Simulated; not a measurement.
# SnRu4: one candidate of a structure search, part 4 of 4

The task: take a trial cell of SnRu4 to zero force and stress.

DFT PBE, scalar-relativistic, plane waves, PAW.

## Step 6: Changed: mp_grid.shift [0.5, 0.5, 0.5], occupations.width 0.05

Input file input.yaml:

```yaml
crystal:
  lattice:
    - [-2.9342582134, 2.9342582134, 2.9342582134]
    - [2.9342582134, -2.9342582134, 2.9342582134]
    - [2.9342582134, 2.9342582134, -2.9342582134]
  atoms:
    - { symbol: Sn, position: [0.0, 0.0, 0.0] }
    - { symbol: Ru, position: [0.5, 0.5, 0.5], spin: 0.78 }
    - { symbol: Ru, position: [0.5, 0.0, 0.0], spin: 0.78 }
    - { symbol: Ru, position: [0.0, 0.0, 0.5], spin: 0.78 }
    - { symbol: Ru, position: [0.0, 0.5, 0.0], spin: 0.78 }
basis:
  ecutwfc: 420
kpoints:
  mp_grid: { grid: [10, 10, 10], shift: [0.5, 0.5, 0.5] }
hamiltonian:
  xc: pbe
scf:
  occupations: { method: gaussian, width: 0.05 }
output:
  forces: true
  eigenvalues: true
  stress: true
magnetization:
  spin_polarized: true
```

On the command line:

```bash
$ dft run input.yaml --threads 1 --pin off --max-ram 2560MiB --backend cpu --events-out ev --progress --plain --runs-dir out
```

Output:

```text
Warning: RAYON_NUM_THREADS=1 ignored (pool sized by the plan → 1); use --threads N
Engine: dft, x86_64-unknown-linux-gnu
Pseudopotentials: kind: paw
Pseudopotential: Sn, paw, valence charge 14, recommended cutoff 420 eV (normal), Sn.paw
Pseudopotential: Ru, paw, valence charge 16, recommended cutoff 420 eV (normal), Ru.paw
Functional definition: PBE
  parameter kappa = 0.804
  parameter beta = 0.06672455060314922
  exchange = pbe_x(kappa = kappa, mu = beta*pi^2/3)
  correlation = pbe_c(beta = beta)
Crystal: 5 atoms, lattice volume = 101.054 Å³
Basis set: ecut = 420 eV, 1985 PW (Γ), exchange–correlation on 72×72×72 points (8 copies of the dense FFT grid, shifted against one another)
Bands: 49, of which v1, the nominal top of the filled ones, is band 39 counted from 1 (38 counted from 0)
Symmetry: 48 space group operations
Space group: Im-3m (ITA 229), of the structure as read, at distance tolerance 4.7e-5 Å
Magnetic group: BNS 229.140 (UNI 1642), of the structure as read, at distance tolerance 4.7e-5 Å
k-points: 44 of 1000
Non-local potential: Sn, projectors of the file, l = 0: 2, l = 1: 2, l = 2: 2, l = 3: 2
Non-local potential: Ru, projectors of the file, l = 0: 3, l = 1: 2, l = 2: 2, l = 3: 1
PAW form: soft (Blöchl's): semilocal exchange-correlation on the pseudo side does not see the compensation charge
PAW one-centre angular grid: Sn, 590 points (default); XC on 64 Gauss nodes
PAW one-centre angular grid: Ru, 590 points (default); XC on 64 Gauss nodes
Initial density: superposition of atomic densities (chi_scale 0.1, normalization cell)
Starting moments: Σ|m| = 3.12 μB on 4 of 5 sites
Initial wavefunctions: pseudopotential atomic-orbital guess
Functional: x = pbe(κ = 0.804, μ = 0.2195149727645171), c = pbe(β = 0.06672455060314922)
SCF iter   1: F=—  HF=-29532.825969 eV  |F-HF|=—  |Δ(HF+E_count)|=         —  Δρ=3.89e-2 (↑3.40e-2 ↓3.89e-2)  dr2=6.25e0  dr2_m=7.63e-2  M=3.033 μB ∫|m|=3.047 μB  β_m=0.30  ethr=3.10e-3  ⟨swp⟩=6.2  Hψ=15237  notcnv=0
Mixer restart at iter 1: flushing history
preconditioner: auto → Kerker (q_TF=auto, 2.613 Å⁻¹)  [metal: Δε(μ)=0.002 eV  Ē_g=9.247 eV  σ=0.050 eV  W_gap=0.02  n_scr=18 (ndim 8)  ℏωp=25.1 eV  f_vac=0.000  D(μ)=9.68/eV (n_scr^D=134)]
spin=Collinear: Kerker preconditioning applied to the charge; magnetization (m = ρ↑ − ρ↓) channel mixes plain (no charge-response kernel on spin).
SCF iter   2: F=—  HF=-29531.278184 eV  |F-HF|=—  |Δ(HF+E_count)|=    1.55e0  Δρ=2.75e-2 (↑1.87e-2 ↓2.75e-2)  dr2=2.41e0  dr2_m=6.93e-2  M=3.270 μB ∫|m|=3.289 μB  β_m=0.54  ethr=3.10e-3  ⟨swp⟩=2.7  Hψ=6836  notcnv=0  defer=235
SCF iter   3: F=—  HF=-29530.611952 eV  |F-HF|=—  |Δ(HF+E_count)|=   6.66e-1  Δρ=1.36e-2 (↑1.36e-2 ↓1.11e-2)  dr2=6.66e-2  dr2_m=1.19e-1  M=4.173 μB ∫|m|=4.211 μB  β_m=0.77  ethr=3.10e-3  ⟨swp⟩=2.0  Hψ=6454  notcnv=0  defer=235
SCF iter   4: F=—  HF=-29530.672943 eV  |F-HF|=—  |Δ(HF+E_count)|=   6.10e-2  Δρ=9.03e-3 (↑8.31e-3 ↓9.03e-3)  dr2=2.44e-3  dr2_m=6.86e-2  M=5.307 μB ∫|m|=5.374 μB  β_m=0.88  ethr=8.53e-5  ⟨swp⟩=2.1  Hψ=8927  notcnv=0  defer=241
SCF iter   5: F=—  HF=-29530.683816 eV  |F-HF|=—  |Δ(HF+E_count)|=   1.09e-2  Δρ=2.06e-3 (↑2.06e-3 ↓9.50e-4)  dr2=4.71e-3  dr2_m=1.03e-3  M=6.147 μB ∫|m|=6.260 μB  β_m=0.82  ethr=3.13e-6  ⟨swp⟩=3.1  Hψ=10767  notcnv=0  defer=241
SCF iter   6: F=—  HF=-29530.681283 eV  |F-HF|=—  |Δ(HF+E_count)|=   2.53e-3  Δρ=5.72e-4 (↑5.72e-4 ↓5.23e-4)  dr2=8.35e-5  dr2_m=2.25e-4  M=6.157 μB ∫|m|=6.274 μB  β_m=0.91  ethr=3.13e-6  ⟨swp⟩=2.0  Hψ=7404  notcnv=0  defer=241
SCF iter   7: F=—  HF=-29530.681330 eV  |F-HF|=—  |Δ(HF+E_count)|=   4.70e-5  Δρ=2.25e-4 (↑2.18e-4 ↓2.25e-4)  dr2=1.68e-5  dr2_m=4.16e-5  M=6.135 μB ∫|m|=6.251 μB  β_m=0.91  ethr=1.07e-7  ⟨swp⟩=2.5  Hψ=8070  notcnv=0  defer=241
SCF iter   8: F=—  HF=-29530.681326 eV  |F-HF|=—  |Δ(HF+E_count)|=   4.25e-6  Δρ=2.62e-5 (↑2.37e-5 ↓2.62e-5)  dr2=1.78e-6  dr2_m=2.68e-7  M=6.141 μB ∫|m|=6.258 μB  β_m=0.96  ethr=2.16e-8  ⟨swp⟩=2.5  Hψ=7993  notcnv=0  defer=241
SCF iter   9: F=—  HF=-29530.681326 eV  |F-HF|=—  |Δ(HF+E_count)|=   2.45e-7  Δρ=2.94e-5 (↑2.94e-5 ↓2.59e-5)  dr2=1.86e-7  dr2_m=6.80e-7  M=6.140 μB ∫|m|=6.257 μB  β_m=0.98  ethr=2.28e-9  ⟨swp⟩=2.1  Hψ=6192  notcnv=0  defer=241
SCF iter  10: F=—  HF=-29530.681326 eV  |F-HF|=—  |Δ(HF+E_count)|=   4.47e-8  Δρ=1.43e-5 (↑1.43e-5 ↓1.39e-5)  dr2=2.21e-8  dr2_m=1.78e-7  M=6.141 μB ∫|m|=6.259 μB  β_m=0.99  ethr=2.39e-10  ⟨swp⟩=2.1  Hψ=7788  notcnv=0  defer=241
SCF iter  11: F=—  HF=-29530.681325 eV  |F-HF|=—  |Δ(HF+E_count)|=   2.21e-8  Δρ=3.40e-6 (↑3.40e-6 ↓3.11e-6)  dr2=3.87e-9  dr2_m=9.22e-9  M=6.141 μB ∫|m|=6.258 μB  β_m=0.99  ethr=2.83e-11  ⟨swp⟩=2.1  Hψ=7788  notcnv=0  defer=241
SCF iter  12: F=-29530.681325 eV  HF=-29530.681325 eV  |F-HF|=7.28e-12  |Δ(HF+E_count)|=   1.90e-9  Δρ=6.69e-7 (↑6.69e-7 ↓6.25e-7)  dr2=6.33e-10  dr2_m=3.04e-10  M=6.141 μB ∫|m|=6.258 μB  ethr=4.96e-12  ⟨swp⟩=7.6  Hψ=13620  notcnv=0
SCF 1 converged in 12 iterations: F = -29530.681325 eV  dr2 = 6.33e-10
SCF converged after 12 iterations
Magnetization: 6.1410 μB (42.0705 up, 35.9295 down)
Absolute magnetization: 6.2596 μB (∫|ρ↑−ρ↓|, with the PAW one-centre terms)
Spin contamination: 0.0472 ħ² per cell (⟨S²⟩ above its minimum at these occupations)
Per-site moments (μB) at R_I (Å): [(-0.007031334834962662, 1.0482211385528606), (1.3530436922478462, 1.0482211385528606), (1.3530436922478464, 1.0482211385528606), (1.3530436922478466, 1.0482211385528606), (1.3530436922478462, 1.0482211385528606)]
Free energy (F): -29530.681325 eV
Harris-Foulkes:  -29530.681325 eV  (|F-HF|=7.28e-12)
Internal energy: -29530.672800 eV  (E = F + TS)
E sigma→0 (E₀):  -29530.677063 eV
Entropy (-TS):   -0.008525 eV (-1.705 meV/atom)
Fermi energy:    14.037440 eV
--- Per-component energies (eV) ---
  E_band       = -782.918424
  E_kinetic    = 2243.024168
  E_local      = -8154.303800  (includes V_loc(G=0)·N_el)
  E_nonlocal   = 1357.115911
  E_hartree    = 3034.722779
  E_xc         = -1136.101019
  E_vxc        = -1041.200450  (∫ρ·V_xc dr)
  E_paw        = -17989.493243  (= ΣΔE_a)
  E_vpaw       = -1257.000283  (= ΣTr[D̂ρ^β])
  E_aug_tail   = -0.000807  (compensation charges beyond the density's cutoff)
  E_ewald      = -8885.636789
  E_smearing   = -0.008525  (= −TS)
  E_closure    = -0.000000  (closes the sum)
  Σ components = -29530.681325   (vs F -29530.681325, Δ=0.00e0)
--- Forces (eV/Å), atoms counted from 1 ---
  atom   1  Sn    -0.00000000     0.00000000    -0.00000000
  atom   2  Ru     0.00000000    -0.00000000     0.00000000
  atom   3  Ru     0.00000000     0.00000000     0.00000000
  atom   4  Ru     0.00000000    -0.00000000     0.00000000
  atom   5  Ru     0.00000000    -0.00000000     0.00000000
  max |Σ_I F_I| component: 9.76e-29 eV/Å
--- Stress (GPa, compression-positive) ---
        0.312117       0.000000       0.000000
        0.000000       0.312117      -0.000000
        0.000000      -0.000000       0.312117
  P = ⅓ Tr σ = 0.3121 GPa (3.121 kbar)
--- Band table (eV; the first three rows and the last of 88) ---
  k-point 0 ↑: bands = ["-58.5972", "-58.5616", "-58.5616", "-58.5615", "-28.7535", "-28.7524", "-28.7524", "-28.7023", "-28.7023", "-28.7021", "-28.5278", "-28.5271", "-28.5271", "-28.5264", "-28.4782", "-28.4782", "-6.8374", "-6.8374", "-6.8254", "-6.6764", "-6.6764", "4.3660", "9.9726", "10.2991", "10.2991", "10.8506", "10.8506", "11.1815", "11.3589", "11.3589", "12.3267", "12.5622", "12.5622", "12.8923", "12.8923", "12.9767", "13.7414", "13.7679", "13.7679", "13.9622", "13.9622", "14.1586", "14.8917", "15.3187", "15.3187", "17.7611", "17.7611", "18.5266", "20.5134"]
  k-point 1 ↑: bands = ["-58.5945", "-58.5642", "-58.5616", "-58.5615", "-28.7492", "-28.7465", "-28.7356", "-28.6950", "-28.6942", "-28.6854", "-28.5430", "-28.5414", "-28.5412", "-28.5245", "-28.4949", "-28.4846", "-6.8361", "-6.8263", "-6.8027", "-6.6739", "-6.6738", "4.6002", "10.1293", "10.3458", "10.3791", "10.7709", "10.9628", "11.0128", "11.1657", "11.5312", "12.0199", "12.1587", "12.3744", "12.7270", "12.8904", "12.9480", "13.5405", "13.6732", "13.6745", "13.8031", "14.0507", "14.2356", "14.4958", "15.3019", "15.6375", "17.3867", "17.8466", "19.1042", "20.7358"]
  k-point 2 ↑: bands = ["-58.5903", "-58.5683", "-58.5616", "-58.5615", "-28.7454", "-28.7408", "-28.7088", "-28.6805", "-28.6786", "-28.6593", "-28.5665", "-28.5660", "-28.5633", "-28.5208", "-28.5200", "-28.4923", "-6.8344", "-6.8107", "-6.7765", "-6.6707", "-6.6706", "4.9420", "9.8057", "10.4149", "10.4844", "10.6325", "10.9526", "11.1659", "11.2770", "11.7114", "11.7826", "12.1246", "12.2239", "12.5917", "12.8874", "12.9320", "13.2041", "13.3297", "13.5414", "13.6295", "13.8851", "13.9439", "14.0232", "15.3989", "15.8497", "17.4215", "18.0495", "19.6633", "21.1338"]
  k-point 43 ↓: bands = ["-57.5319", "-57.5309", "-57.5309", "-57.4939", "-27.8585", "-27.6968", "-27.6968", "-27.6912", "-27.5508", "-27.5475", "-27.3982", "-27.3982", "-27.3939", "-27.3020", "-27.3020", "-27.2985", "-6.7392", "-6.7392", "-6.7391", "-6.6680", "-6.6679", "6.8735", "9.1198", "9.1198", "9.1910", "11.5635", "11.6067", "11.6067", "11.9866", "12.0623", "12.0623", "13.4625", "13.5345", "13.5345", "13.8035", "14.2099", "14.2099", "14.2442", "14.6222", "14.7538", "15.5814", "15.5890", "15.9831", "16.1261", "17.7047", "17.7047", "17.8853", "21.5541", "21.5541"]
```

It took 75 s on 1 thread of AMD EPYC (Zen 3), shared host; peak memory 0.62 GiB.

```tsv
run	ending	energy change	pressure (GPa)	gap (eV)	abs. moment (μB)	force (eV/Å)	cycles	time
step 5	converged	0	0.0	0.00	6.01	0.00	-	4.5 min
variant	converged	-1.4 meV/atom (σ→0)	0.3	0.00	6.26	0.00	12	75 s
```

Changing the k-point mesh and smearing moves the energy by -1.4 meV/atom (σ→0 values), and the pressure goes from 0.0 to 0.3 GPa and the absolute moment goes from 6.01 to 6.26 μB. More than one kind of setting changed, and this run alone doesn't tell their shares apart.

## Step 7: Results

This closing draws on all 4 parts. Changes of volume or cell count from the first structure of part 1.

| quantity | value |
| --- | --- |
| symmetry at the end (tolerance 0.05 Å) | space group Im-3m (No. 229) |
| conventional cell | a = 5.869 Å, b = 5.869 Å, c = 5.869 Å, α = 90.00°, β = 90.00°, γ = 90.00° |
| volume | 20.21 Å³/atom |
| energy over the elements, grey Sn | +1.66 eV/atom |
| gap on the mesh | none (metal) |
| total moment | 5.88 μB/cell |

**Reading.** The space group Im-3m (No. 229) is kept, and the volume per atom grows by 29.2 % from the first guess. With a positive formation energy it can't be a ground state. No finished test with a distortion of lower symmetry is shown, so the end may be a saddle point. Other magnetic orders were not searched.
